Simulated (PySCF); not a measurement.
# C8H18N3P (+2): NMR shifts at several levels of theory, part 2 of 2

PySCF 2.14.0. Atoms count from 0. Earlier steps stand in the parts before.

## (6) Shielding tensors: KT2/pcSseg-1

The job: settings as JSON, then the geometry in Å.

```
{"job": {"kind": "nmr", "xc": "KT2", "basis": "pcSseg-1", "pop": false}, "charge": 2, "multiplicity": 1}
C      2.699068    -1.051703     0.443757
N      1.365397    -0.426968     0.182724
C      1.271706     0.009623    -1.299400
N     -0.025664     0.479737    -1.583459
C     -0.355146     1.777230    -1.002283
P     -0.434404     1.689720     0.861494
C      1.178846     0.776510     1.078509
C     -1.500868     0.159396     0.936757
N     -1.052465    -0.983230     0.054056
C     -1.997405    -2.134092     0.192494
C     -1.010261    -0.514592    -1.420691
C      0.310480    -1.448203     0.436057
H      2.753271    -1.366224     1.494386
H      2.837552    -1.915661    -0.220172
H      3.476486    -0.303055     0.245172
H      2.036434     0.784152    -1.445917
H      1.527609    -0.877572    -1.898226
H     -1.319207     2.132275    -1.398770
H      0.392416     2.526116    -1.307308
H      2.014835     1.463933     0.878019
H      1.282037     0.437421     2.121436
H     -1.549531    -0.215093     1.971518
H     -2.528312     0.417951     0.638117
H     -1.675318    -2.955098    -0.462208
H     -2.999446    -1.796727    -0.101461
H     -2.015008    -2.465829     1.239067
H     -2.016896    -0.146893    -1.660692
H     -0.793549    -1.410481    -2.022004
H      0.547104    -2.341164    -0.160202
H      0.314580    -1.713329     1.503532
```

Method: GIAO KT2/pcSseg-1 NMR shielding, non-relativistic, gas phase.

Log:

```text
coarse grid: 24664 points
cycle   1  E = -831.5405931098  dE =  2.033e+00  |g| = 6.891e-01  |ddm| = 4.916e+00
cycle   2  E = -831.2342989214  dE =  3.063e-01  |g| = 1.401e+00  |ddm| = 2.281e+00
cycle   3  E = -831.6464031870  dE = -4.121e-01  |g| = 1.401e-01  |ddm| = 1.355e+00
cycle   4  E = -831.6498189567  dE = -3.416e-03  |g| = 7.279e-02  |ddm| = 1.913e-01
cycle   5  E = -831.6510312161  dE = -1.212e-03  |g| = 1.743e-02  |ddm| = 9.026e-02
cycle   6  E = -831.6510899593  dE = -5.874e-05  |g| = 7.694e-03  |ddm| = 2.493e-02
cycle   7  E = -831.6511048392  dE = -1.488e-05  |g| = 1.150e-03  |ddm| = 9.450e-03
cycle   8  E = -831.6511051444  dE = -3.052e-07  |g| = 3.927e-04  |ddm| = 1.694e-03
final grid: 231264 points
cycle   9  E = -831.6502704609  dE = -4.721e-04  |g| = 2.541e-02  |ddm| = 1.235e-01
cycle  10  E = -831.6499250269  dE =  3.454e-04  |g| = 4.460e-02  |ddm| = 7.033e-02
cycle  11  E = -831.6503994751  dE = -4.744e-04  |g| = 6.016e-03  |ddm| = 5.104e-02
cycle  12  E = -831.6504062126  dE = -6.737e-06  |g| = 1.723e-03  |ddm| = 6.188e-03
cycle  13  E = -831.6504069546  dE = -7.420e-07  |g| = 4.191e-04  |ddm| = 2.137e-03
cycle  14  E = -831.6504069894  dE = -3.483e-08  |g| = 1.491e-04  |ddm| = 5.659e-04
cycle  15  E = -831.6504069946  dE = -5.179e-09  |g| = 2.567e-05  |ddm| = 1.913e-04
cycle  16  E = -831.6504069948  dE = -1.357e-10  |g| = 7.945e-06  |ddm| = 3.500e-05
converged SCF energy = -831.6504069948

GIAO shielding tensors (ppm)
atom      isotropic    diamagn.    paramagn.     s11        s22        s33       span
  0 C      128.613     248.083    -119.469     92.981    105.740    187.119     94.138
  1 N      191.752     331.259    -139.506    169.076    186.320    219.861     50.785
  2 C       97.936     254.955    -157.018     78.024     91.842    123.943     45.919
  3 N      184.551     327.461    -142.910    170.010    187.829    195.813     25.803
  4 C      132.811     256.265    -123.455    111.996    126.341    160.095     48.099
  5 P      405.913     967.780    -561.867    395.396    395.520    426.823     31.427
  6 C      121.490     259.727    -138.237     95.675    104.644    164.152     68.476
  7 C      121.496     259.706    -138.211     95.636    104.674    164.177     68.541
  8 N      191.738     331.249    -139.511    169.191    186.190    219.834     50.644
  9 C      128.624     248.103    -119.479     92.966    105.785    187.120     94.154
 10 C       97.919     254.962    -157.043     77.996     91.815    123.946     45.950
 11 C      100.348     256.243    -155.895     84.720     91.121    125.204     40.484
 12 H       28.205      27.907       0.298     24.812     25.159     34.646      9.834
 13 H       28.340      28.218       0.122     24.210     25.444     35.365     11.155
 14 H       27.761      27.620       0.141     23.859     24.926     34.498     10.639
 15 H       26.192      32.562      -6.369     22.754     25.853     29.970      7.217
 16 H       26.591      32.829      -6.238     22.295     26.137     31.340      9.045
 17 H       26.836      30.150      -3.314     23.263     24.578     32.667      9.404
 18 H       26.837      30.151      -3.315     23.265     24.576     32.669      9.404
 19 H       26.826      32.970      -6.145     23.051     25.936     31.491      8.440
 20 H       27.224      33.233      -6.008     22.777     26.266     32.630      9.853
 21 H       27.224      33.226      -6.001     22.782     26.258     32.634      9.852
 22 H       26.822      32.957      -6.135     23.049     25.926     31.493      8.444
 23 H       28.346      28.235       0.111     24.219     25.456     35.363     11.144
 24 H       27.759      27.619       0.141     23.857     24.920     34.501     10.644
 25 H       28.205      27.908       0.297     24.812     25.157     34.647      9.835
 26 H       26.192      32.562      -6.370     22.757     25.851     29.968      7.211
 27 H       26.591      32.834      -6.243     22.293     26.143     31.337      9.044
 28 H       27.400      35.772      -8.371     22.717     29.511     29.973      7.257
 29 H       27.308      35.234      -7.926     22.898     28.580     30.445      7.547
```

Wall time 46 s (8 threads of Intel Xeon Platinum 8488C (Sapphire Rapids), shared host).

In short: δ C2 85.3, C11 82.9, C6 61.7, C0 54.6, H15 4.99, H16 4.59 ppm (means over like atoms).

## (7) Nuclear shieldings: HF/pcSseg-1

The job, as its differences from that of step 6:

```diff
@@ -1,2 +1,2 @@
-{"job": {"kind": "nmr", "xc": "KT2", "basis": "pcSseg-1", "pop": false}, "charge": 2, "multiplicity": 1}
+{"job": {"kind": "nmr", "xc": "HF", "basis": "pcSseg-1", "pop": false}, "charge": 2, "multiplicity": 1}
 C      2.699068    -1.051703     0.443757
```

With the program's defaults for keys left out, this is: GIAO HF/pcSseg-1 NMR shielding, non-relativistic, gas phase.

Log:

```text
final grid: 231264 points
cycle   1  E = -816.4070212400  dE =  4.169e+00  |g| = 1.140e+00  |ddm| = 4.769e+00
cycle   2  E = -816.6672458029  dE = -2.602e-01  |g| = 7.759e-01  |ddm| = 1.812e+00
cycle   3  E = -816.7969758832  dE = -1.297e-01  |g| = 1.153e-01  |ddm| = 6.930e-01
cycle   4  E = -816.8015589009  dE = -4.583e-03  |g| = 3.642e-02  |ddm| = 1.819e-01
cycle   5  E = -816.8019384888  dE = -3.796e-04  |g| = 6.844e-03  |ddm| = 4.292e-02
cycle   6  E = -816.8019610805  dE = -2.259e-05  |g| = 2.449e-03  |ddm| = 1.491e-02
cycle   7  E = -816.8019643359  dE = -3.255e-06  |g| = 9.753e-04  |ddm| = 5.987e-03
cycle   8  E = -816.8019647807  dE = -4.448e-07  |g| = 2.335e-04  |ddm| = 2.201e-03
cycle   9  E = -816.8019648096  dE = -2.889e-08  |g| = 5.189e-05  |ddm| = 6.397e-04
cycle  10  E = -816.8019648109  dE = -1.287e-09  |g| = 1.710e-05  |ddm| = 1.278e-04
cycle  11  E = -816.8019648110  dE = -1.285e-10  |g| = 5.152e-06  |ddm| = 3.618e-05
converged SCF energy = -816.8019648110

GIAO shielding tensors (ppm)
atom      isotropic    diamagn.    paramagn.     s11        s22        s33       span
  0 C      141.219     243.105    -101.886    110.522    120.905    192.230     81.708
  1 N      220.220     333.376    -113.155    204.348    217.877    238.436     34.089
  2 C      114.572     245.888    -131.317     96.261    109.276    138.178     41.918
  3 N      224.486     327.588    -103.102    206.118    225.403    241.937     35.819
  4 C      148.719     249.167    -100.447    129.316    144.559    172.284     42.969
  5 P      443.273     960.808    -517.535    409.770    440.537    479.513     69.742
  6 C      137.212     254.504    -117.292    115.222    120.591    175.822     60.600
  7 C      137.212     254.485    -117.273    115.230    120.557    175.847     60.617
  8 N      220.220     333.371    -113.151    204.451    217.782    238.428     33.976
  9 C      141.229     243.119    -101.890    110.526    120.936    192.224     81.698
 10 C      114.551     245.889    -131.338     96.231    109.248    138.173     41.942
 11 C      118.424     248.472    -130.048    103.381    110.857    141.034     37.654
 12 H       28.561      27.649       0.912     24.118     25.371     36.195     12.076
 13 H       28.794      27.986       0.808     23.783     25.747     36.851     13.067
 14 H       28.271      27.512       0.759     23.488     25.167     36.159     12.670
 15 H       27.195      31.740      -4.545     22.777     26.160     32.647      9.870
 16 H       27.533      32.212      -4.680     22.544     26.496     33.558     11.014
 17 H       27.732      29.923      -2.191     23.181     24.733     35.281     12.101
 18 H       27.732      29.923      -2.191     23.183     24.731     35.282     12.100
 19 H       27.844      32.694      -4.849     23.064     26.284     34.185     11.121
 20 H       28.145      32.749      -4.604     23.101     26.503     34.831     11.730
 21 H       28.145      32.742      -4.597     23.106     26.494     34.834     11.727
 22 H       27.840      32.680      -4.840     23.061     26.274     34.186     11.125
 23 H       28.799      28.002       0.797     23.790     25.759     36.849     13.060
 24 H       28.271      27.510       0.761     23.487     25.161     36.163     12.675
 25 H       28.562      27.650       0.912     24.119     25.370     36.197     12.079
 26 H       27.195      31.740      -4.545     22.782     26.158     32.644      9.862
 27 H       27.533      32.216      -4.682     22.542     26.502     33.556     11.014
 28 H       28.210      34.995      -6.785     22.575     29.336     32.721     10.146
 29 H       28.108      34.147      -6.039     23.021     28.488     32.815      9.793
```

Wall time 36 s (8 threads of Intel Xeon Platinum 8488C (Sapphire Rapids), shared host).

In short: δ C2 76.3, C11 72.4, C6 53.6, C0 49.6, H15 4.49, H16 4.15 ppm (means over like atoms).

## (8) Side by side: NMR shifts

Shifts (ppm) of some atoms, chosen among heavy atoms and hydrogens apart, means over like atoms, with basis size and wall time:

| run | C2 | C11 | H15 | H19 | N1 | N3 | P5 | functions | time |
| --- | --- | --- | --- | --- | --- | --- | --- | --- | --- |
| PBE0/pcSseg-1 | 84.3 | 81.3 | 4.80 | 4.16 | 67.1 | 66.3 | -97.5 | 301 | 64 s |
| PBE/pcSseg-1 | 86.5 | 84.0 | 4.91 | 4.26 | 76.8 | 78.1 | -90.8 | 301 | 47 s |
| wB97X-D/pcSseg-1 | 84.3 | 81.3 | 4.72 | 4.06 | 64.0 | 60.9 | -94.2 | 301 | 82 s |
| KT2/pcSseg-1 | 85.3 | 82.9 | 4.99 | 4.35 | 72.6 | 79.8 | -80.5 | 301 | 46 s |
| HF/pcSseg-1 | 76.3 | 72.4 | 4.49 | 3.84 | 45.5 | 41.2 | -87.1 | 301 | 36 s |

## (9) Outcome

What follows sums up all 2 parts.

| quantity | value |
| --- | --- |
| point group | Cs |
| rotational constants (main isotopes) | 1.07, 0.99, 0.80 GHz |
| ¹³C shifts against TMS (PBE0/pcSseg-1, means over atoms taken as alike) | 84.3, 81.3, 60.3, 54.0, 48.4 ppm |
| ¹H shifts against TMS (PBE0/pcSseg-1, means over atoms taken as alike) | 4.80, 4.42, 4.19, 4.16, 3.79, 3.77, 3.69, 3.09 ppm |
| ¹⁵N shifts against NH3 (PBE0/pcSseg-1, means over atoms taken as alike) | 67.1, 66.3 ppm |
| ³¹P shifts against H3PO4 (PBE0/pcSseg-1) | -97.5 ppm |
| range of the shift of N3 | 41.2 to 79.8 ppm |

In words: Single values in the summary come from the first sound run of each kind (PBE0/pcSseg-1), which need not be the best level. Over 4 steps the energy fell by 0.096 eV; of the close pairs, C7–N8 changed most, 1.487 to 1.512 Å. No frequency check was run at this level, so the end point may be a saddle. At PBE0/pcSseg-1: The widest tensor belongs to C0, C9: span 92 ppm, with a paramagnetic part of -116 ppm. In ppm, N3 moves most: its shift spreads over 38.5 ppm, from 41.2 (HF/pcSseg-1) to 79.8 (KT2/pcSseg-1).
